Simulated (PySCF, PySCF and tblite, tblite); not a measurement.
# C₅H₇BrO: telling isomers apart by computed NMR, part 3 of 4

PySCF and tblite. Atoms count from 0. Earlier steps stand in the parts before.

## Step 9: Single-point energy, isomer B, conformer 1: PBE0/def2-SVP in chloroform

The job: settings as JSON, then the geometry in Å.

```
{"job": {"xc": "PBE0", "basis": "def2-SVP", "solvent": "chloroform", "kind": "sp"}, "charge": 0, "multiplicity": 1}
C     -2.487031     0.158773     0.522770
C     -1.277817    -0.597356     0.028291
O     -1.356482    -1.686418    -0.491146
C     -0.007693     0.115900     0.238429
C      1.204543    -0.327150    -0.108719
C      2.472951     0.418067     0.117170
Br     1.456494    -2.003850    -0.954176
H     -3.387392    -0.421662     0.341723
H     -2.387636     0.354649     1.588742
H     -2.559053     1.114002     0.006003
H     -0.078406     1.082643     0.717511
H      3.148367    -0.173990     0.734482
H      2.282854     1.370884     0.605365
H      2.975623     0.595033    -0.833537
```

Log:

```text
coarse grid: 55720 points
cycle   1  E = -2842.8526674974  dE = -1.435e-01  |g| = 7.977e-01  |ddm| = 4.052e+00
cycle   2  E = -2842.4690045342  dE =  3.837e-01  |g| = 1.567e+00  |ddm| = 3.032e+00
cycle   3  E = -2842.9836680097  dE = -5.147e-01  |g| = 1.447e-01  |ddm| = 2.349e+00
cycle   4  E = -2842.9882113199  dE = -4.543e-03  |g| = 5.647e-02  |ddm| = 1.929e-01
cycle   5  E = -2842.9889892145  dE = -7.779e-04  |g| = 1.227e-02  |ddm| = 6.917e-02
cycle   6  E = -2842.9890212272  dE = -3.201e-05  |g| = 5.919e-03  |ddm| = 1.908e-02
cycle   7  E = -2842.9890285694  dE = -7.342e-06  |g| = 1.993e-03  |ddm| = 6.568e-03
final grid: 117928 points
cycle   8  E = -2842.9890440722  dE =  1.735e-06  |g| = 3.319e-03  |ddm| = 6.435e-03
cycle   9  E = -2842.9890377624  dE =  6.310e-06  |g| = 6.046e-03  |ddm| = 9.668e-03
cycle  10  E = -2842.9890467749  dE = -9.013e-06  |g| = 2.885e-04  |ddm| = 6.319e-03
cycle  11  E = -2842.9890467875  dE = -1.253e-08  |g| = 6.771e-05  |ddm| = 2.816e-04
cycle  12  E = -2842.9890467883  dE = -8.627e-10  |g| = 1.460e-05  |ddm| = 7.680e-05
converged SCF energy = -2842.9890467883
```

Run time: 7.4 s. Hardware: 1 thread of Intel Xeon 6975P-C, shared host; peak memory 0.71 GiB.

This run: HOMO -6.88 eV, LUMO -1.52 eV; dipole 4.67 D.

## Step 10: Shieldings, isomer B, conformer 2: KT2/pcSseg-1 in chloroform

The job: settings as JSON, then the geometry in Å.

```
{"job": {"xc": "KT2", "basis": "pcSseg-1", "solvent": "chloroform", "kind": "nmr", "pop": false}, "charge": 0, "multiplicity": 1}
C     -2.263784    -0.066507     0.144501
C     -1.253393    -0.657272    -0.797022
O     -1.589516    -1.351880    -1.733144
C      0.188207    -0.399687    -0.603220
C      0.893992     0.273316     0.305725
C      2.380125     0.384768     0.279109
Br     0.148708     1.204882     1.791873
H     -2.189914     1.018767     0.156465
H     -3.258500    -0.355806    -0.186472
H     -2.102648    -0.433013     1.156140
H      0.770905    -0.879346    -1.383504
H      2.675950     1.432424     0.215697
H      2.795917    -0.153892    -0.568490
H      2.803273    -0.017227     1.200176
```

Log:

```text
coarse grid: 55720 points
cycle   1  E = -2857.9185496232  dE = -3.230e-01  |g| = 1.057e+00  |ddm| = 3.617e+00
cycle   2  E = -2854.8184159798  dE =  3.100e+00  |g| = 2.866e+00  |ddm| = 6.649e+00
cycle   3  E = -2857.8316767325  dE = -3.013e+00  |g| = 9.685e-01  |ddm| = 6.712e+00
cycle   4  E = -2858.0808456944  dE = -2.492e-01  |g| = 3.282e-01  |ddm| = 1.015e+00
cycle   5  E = -2858.0871931556  dE = -6.347e-03  |g| = 2.738e-01  |ddm| = 4.954e-01
cycle   6  E = -2858.1056777455  dE = -1.848e-02  |g| = 9.722e-02  |ddm| = 2.680e-01
cycle   7  E = -2858.1073259544  dE = -1.648e-03  |g| = 3.796e-02  |ddm| = 1.152e-01
cycle   8  E = -2858.1076588419  dE = -3.329e-04  |g| = 1.695e-02  |ddm| = 4.908e-02
cycle   9  E = -2858.1077152390  dE = -5.640e-05  |g| = 5.242e-03  |ddm| = 1.783e-02
cycle  10  E = -2858.1077219262  dE = -6.687e-06  |g| = 1.205e-03  |ddm| = 7.268e-03
final grid: 117928 points
cycle  11  E = -2858.1076647858  dE =  1.627e-06  |g| = 2.947e-03  |ddm| = 4.787e-03
cycle  12  E = -2858.1076529234  dE =  1.186e-05  |g| = 7.982e-03  |ddm| = 1.165e-02
cycle  13  E = -2858.1076666880  dE = -1.376e-05  |g| = 6.920e-04  |ddm| = 8.513e-03
cycle  14  E = -2858.1076668192  dE = -1.313e-07  |g| = 1.035e-04  |ddm| = 8.941e-04
cycle  15  E = -2858.1076668207  dE = -1.501e-09  |g| = 3.509e-05  |ddm| = 1.032e-04
cycle  16  E = -2858.1076668210  dE = -3.065e-10  |g| = 5.998e-06  |ddm| = 3.230e-05
converged SCF energy = -2858.1076668210

GIAO shielding tensors (ppm)
atom      isotropic    diamagn.    paramagn.     s11        s22        s33       span
  0 C      152.157     253.251    -101.094    140.639    141.499    174.332     33.692
  1 C       -2.302     247.761    -250.064    -77.692    -25.476     96.262    173.954
  2 O     -277.374     400.478    -677.852   -779.597   -326.149    273.625   1053.222
  3 C       55.043     254.602    -199.559    -22.392     81.286    106.233    128.625
  4 C       33.257     257.516    -224.259    -42.205     29.155    112.821    155.026
  5 C      149.197     247.016     -97.819    123.423    137.206    186.962     63.539
  6 Br    1868.602    3128.835   -1260.233   1316.563   1810.534   2478.709   1162.145
  7 H       28.745      30.584      -1.839     23.988     30.450     31.797      7.808
  8 H       29.494      27.553       1.942     26.194     27.606     34.683      8.489
  9 H       28.729      30.498      -1.769     23.938     30.482     31.767      7.829
 10 H       25.056      33.496      -8.441     22.731     23.027     29.409      6.679
 11 H       28.810      27.809       1.001     24.678     27.780     33.970      9.292
 12 H       29.199      29.316      -0.117     24.628     27.219     35.748     11.120
 13 H       28.814      27.804       1.011     24.658     27.807     33.977      9.318
```

Run time: 15 s. Hardware: 1 thread of Intel Xeon 6975P-C, shared host; peak memory 0.93 GiB.

In short: HOMO -6.05 eV, LUMO -2.57 eV; dipole 3.78 D.

## Step 11: Single-point energy, isomer B, conformer 2: PBE0/def2-SVP in chloroform

Changed since step 10:

```diff
@@ -1,2 +1,2 @@
-{"job": {"xc": "KT2", "basis": "pcSseg-1", "solvent": "chloroform", "kind": "nmr", "pop": false}, "charge": 0, "multiplicity": 1}
+{"job": {"xc": "PBE0", "basis": "def2-SVP", "solvent": "chloroform", "kind": "sp"}, "charge": 0, "multiplicity": 1}
 C     -2.263784    -0.066507     0.144501
```

Log:

```text
coarse grid: 55720 points
cycle   1  E = -2842.8492529454  dE = -1.564e-01  |g| = 8.088e-01  |ddm| = 4.076e+00
cycle   2  E = -2842.4743509134  dE =  3.749e-01  |g| = 1.561e+00  |ddm| = 3.538e+00
cycle   3  E = -2842.9832918998  dE = -5.089e-01  |g| = 1.459e-01  |ddm| = 2.791e+00
cycle   4  E = -2842.9880344410  dE = -4.743e-03  |g| = 5.441e-02  |ddm| = 2.008e-01
cycle   5  E = -2842.9887682269  dE = -7.338e-04  |g| = 9.888e-03  |ddm| = 6.603e-02
cycle   6  E = -2842.9887891989  dE = -2.097e-05  |g| = 4.364e-03  |ddm| = 1.616e-02
cycle   7  E = -2842.9887927240  dE = -3.525e-06  |g| = 1.570e-03  |ddm| = 5.137e-03
final grid: 117928 points
cycle   8  E = -2842.9887705227  dE =  1.247e-06  |g| = 2.741e-03  |ddm| = 5.664e-03
cycle   9  E = -2842.9887658323  dE =  4.690e-06  |g| = 5.163e-03  |ddm| = 8.588e-03
cycle  10  E = -2842.9887723837  dE = -6.551e-06  |g| = 2.067e-04  |ddm| = 5.765e-03
cycle  11  E = -2842.9887723916  dE = -7.897e-09  |g| = 5.308e-05  |ddm| = 2.293e-04
cycle  12  E = -2842.9887723921  dE = -5.275e-10  |g| = 1.011e-05  |ddm| = 6.221e-05
converged SCF energy = -2842.9887723921
```

Wall time 7.7 s (1 thread of Intel Xeon 6975P-C, shared host); peak memory 0.72 GiB.

In short: HOMO -7.38 eV, LUMO -1.57 eV; dipole 3.61 D.

## Step 12: Couplings, isomer B, conformer 1: B3LYP/6-31G*+pcJ-1

The job: settings as JSON, then the geometry in Å.

```
{"job": {"xc": "B3LYP", "basis": {"default": "6-31G*", "H": "pcJ-1"}, "nuclei": ["H", "F", "P", "Si", "B"], "kind": "j"}, "charge": 0, "multiplicity": 1}
C     -2.487031     0.158773     0.522770
C     -1.277817    -0.597356     0.028291
O     -1.356482    -1.686418    -0.491146
C     -0.007693     0.115900     0.238429
C      1.204543    -0.327150    -0.108719
C      2.472951     0.418067     0.117170
Br     1.456494    -2.003850    -0.954176
H     -3.387392    -0.421662     0.341723
H     -2.387636     0.354649     1.588742
H     -2.559053     1.114002     0.006003
H     -0.078406     1.082643     0.717511
H      3.148367    -0.173990     0.734482
H      2.282854     1.370884     0.605365
H      2.975623     0.595033    -0.833537
```

Log:

```text
coarse grid: 55720 points
cycle   1  E = -2843.6576219612  dE = -8.638e-02  |g| = 8.854e-01  |ddm| = 3.492e+00
cycle   2  E = -2842.7834122425  dE =  8.742e-01  |g| = 2.131e+00  |ddm| = 3.633e+00
cycle   3  E = -2843.8129369479  dE = -1.030e+00  |g| = 2.442e-01  |ddm| = 3.135e+00
cycle   4  E = -2843.8258036510  dE = -1.287e-02  |g| = 1.209e-01  |ddm| = 3.613e-01
cycle   5  E = -2843.8290947716  dE = -3.291e-03  |g| = 4.492e-02  |ddm| = 1.463e-01
cycle   6  E = -2843.8295495487  dE = -4.548e-04  |g| = 1.489e-02  |ddm| = 5.364e-02
cycle   7  E = -2843.8296013090  dE = -5.176e-05  |g| = 5.020e-03  |ddm| = 1.728e-02
cycle   8  E = -2843.8296067769  dE = -5.468e-06  |g| = 1.945e-03  |ddm| = 7.141e-03
final grid: 117928 points
cycle   9  E = -2843.8295928062  dE =  2.082e-06  |g| = 3.564e-03  |ddm| = 6.268e-03
cycle  10  E = -2843.8295832569  dE =  9.549e-06  |g| = 7.344e-03  |ddm| = 1.057e-02
cycle  11  E = -2843.8295957006  dE = -1.244e-05  |g| = 6.328e-04  |ddm| = 7.064e-03
cycle  12  E = -2843.8295957904  dE = -8.981e-08  |g| = 9.209e-05  |ddm| = 7.763e-04
cycle  13  E = -2843.8295957922  dE = -1.778e-09  |g| = 2.070e-05  |ddm| = 9.045e-05
cycle  14  E = -2843.8295957923  dE = -1.050e-10  |g| = 5.876e-06  |ddm| = 2.420e-05
converged SCF energy = -2843.8295957923

Indirect spin-spin couplings (Hz)
  i      j    bonds     total        FC       PSO       DSO        SD
  7 H    8 H    2    -13.548   -13.104     2.198    -2.642         -
  7 H    9 H    2    -13.610   -13.167     2.198    -2.641         -
  7 H   10 H    4      1.017     1.382     1.134    -1.499         -
  7 H   11 H    6     -0.394    -0.075     0.605    -0.924         -
  7 H   12 H    6     -0.212     0.006     0.550    -0.768         -
  7 H   13 H    6     -0.389    -0.070     0.605    -0.924         -
  8 H    9 H    2    -18.870   -18.583     2.223    -2.510         -
  8 H   10 H    4      0.708     0.170    -0.699     1.237         -
  8 H   13 H    6     -0.156     0.075     0.522    -0.753         -
  9 H   10 H    4      0.692     0.162    -0.682     1.212         -
  9 H   11 H    6     -0.151     0.081     0.525    -0.757         -
 10 H   11 H    4     -2.410    -2.243     0.687    -0.854         -
 10 H   12 H    4      0.675    -0.079    -1.293     2.047         -
 10 H   13 H    4     -2.431    -2.267     0.683    -0.847         -
 11 H   12 H    2    -13.611   -13.423     2.152    -2.339         -
 11 H   13 H    2    -21.385   -21.516     2.111    -1.980         -
 12 H   13 H    2    -13.635   -13.448     2.152    -2.339         -
```

It took 22 s on 1 thread of Intel Xeon 6975P-C, shared host; peak memory 0.94 GiB.

In short: HOMO -6.40 eV, LUMO -1.56 eV; dipole 3.75 D.

## Step 13: Couplings, isomer B, conformer 2: B3LYP/6-31G*+pcJ-1

The job: settings as JSON, then the geometry in Å.

```
{"job": {"xc": "B3LYP", "basis": {"default": "6-31G*", "H": "pcJ-1"}, "nuclei": ["H", "F", "P", "Si", "B"], "kind": "j"}, "charge": 0, "multiplicity": 1}
C     -2.263784    -0.066507     0.144501
C     -1.253393    -0.657272    -0.797022
O     -1.589516    -1.351880    -1.733144
C      0.188207    -0.399687    -0.603220
C      0.893992     0.273316     0.305725
C      2.380125     0.384768     0.279109
Br     0.148708     1.204882     1.791873
H     -2.189914     1.018767     0.156465
H     -3.258500    -0.355806    -0.186472
H     -2.102648    -0.433013     1.156140
H      0.770905    -0.879346    -1.383504
H      2.675950     1.432424     0.215697
H      2.795917    -0.153892    -0.568490
H      2.803273    -0.017227     1.200176
```

Log:

```text
coarse grid: 55720 points
cycle   1  E = -2843.6571318131  dE = -1.029e-01  |g| = 8.908e-01  |ddm| = 3.503e+00
cycle   2  E = -2840.4631537004  dE =  3.194e+00  |g| = 2.946e+00  |ddm| = 5.455e+00
cycle   3  E = -2843.7061308132  dE = -3.243e+00  |g| = 6.138e-01  |ddm| = 5.448e+00
cycle   4  E = -2843.8199650199  dE = -1.138e-01  |g| = 1.988e-01  |ddm| = 7.850e-01
cycle   5  E = -2843.8234895800  dE = -3.525e-03  |g| = 1.605e-01  |ddm| = 3.312e-01
cycle   6  E = -2843.8298916681  dE = -6.402e-03  |g| = 3.215e-02  |ddm| = 1.667e-01
cycle   7  E = -2843.8300945105  dE = -2.028e-04  |g| = 6.437e-03  |ddm| = 3.079e-02
cycle   8  E = -2843.8301032525  dE = -8.742e-06  |g| = 3.471e-03  |ddm| = 1.319e-02
cycle   9  E = -2843.8301058029  dE = -2.550e-06  |g| = 8.457e-04  |ddm| = 4.600e-03
final grid: 117928 points
cycle  10  E = -2843.8300755534  dE =  3.603e-07  |g| = 1.511e-03  |ddm| = 3.026e-03
cycle  11  E = -2843.8300736550  dE =  1.898e-06  |g| = 3.263e-03  |ddm| = 4.809e-03
cycle  12  E = -2843.8300760940  dE = -2.439e-06  |g| = 3.163e-04  |ddm| = 3.283e-03
cycle  13  E = -2843.8300761184  dE = -2.434e-08  |g| = 3.433e-05  |ddm| = 3.703e-04
cycle  14  E = -2843.8300761186  dE = -2.574e-10  |g| = 7.047e-06  |ddm| = 4.181e-05
converged SCF energy = -2843.8300761186

Indirect spin-spin couplings (Hz)
  i      j    bonds     total        FC       PSO       DSO        SD
  7 H    8 H    2    -13.498   -13.387     2.055    -2.167         -
  7 H    9 H    2    -18.562   -18.922     1.988    -1.628         -
  7 H   10 H    4     -0.577    -0.229     0.979    -1.326         -
  7 H   11 H    6     -0.625    -0.243     0.208    -0.590         -
  7 H   12 H    6     -0.365    -0.034     0.511    -0.842         -
  7 H   13 H    6     -0.541     0.095     0.548    -1.184         -
  8 H    9 H    2    -13.963   -13.861     2.052    -2.154         -
  8 H   10 H    4      0.811     1.288     1.194    -1.672         -
  8 H   11 H    6     -0.517    -0.078     0.652    -1.091         -
  8 H   12 H    6     -0.359    -0.028     0.659    -0.990         -
  8 H   13 H    6     -0.524    -0.078     0.660    -1.105         -
  9 H   10 H    4     -0.631    -0.270     0.998    -1.359         -
  9 H   11 H    6     -0.578     0.061     0.547    -1.186         -
  9 H   12 H    6     -0.376    -0.034     0.523    -0.865         -
  9 H   13 H    6     -0.705    -0.293     0.233    -0.646         -
 10 H   11 H    4     -2.330    -2.189     0.659    -0.800         -
 10 H   12 H    4      0.847     0.005    -1.441     2.283         -
 10 H   13 H    4     -2.362    -2.220     0.662    -0.804         -
 11 H   12 H    2    -13.957   -13.780     2.132    -2.309         -
 11 H   13 H    2    -20.988   -21.134     2.107    -1.961         -
 12 H   13 H    2    -13.894   -13.716     2.133    -2.310         -
```

It took 22 s on 1 thread of Intel Xeon 6975P-C, shared host; peak memory 0.96 GiB.

In short: HOMO -6.86 eV, LUMO -1.66 eV; dipole 2.82 D.

[end of part 3 of 4]
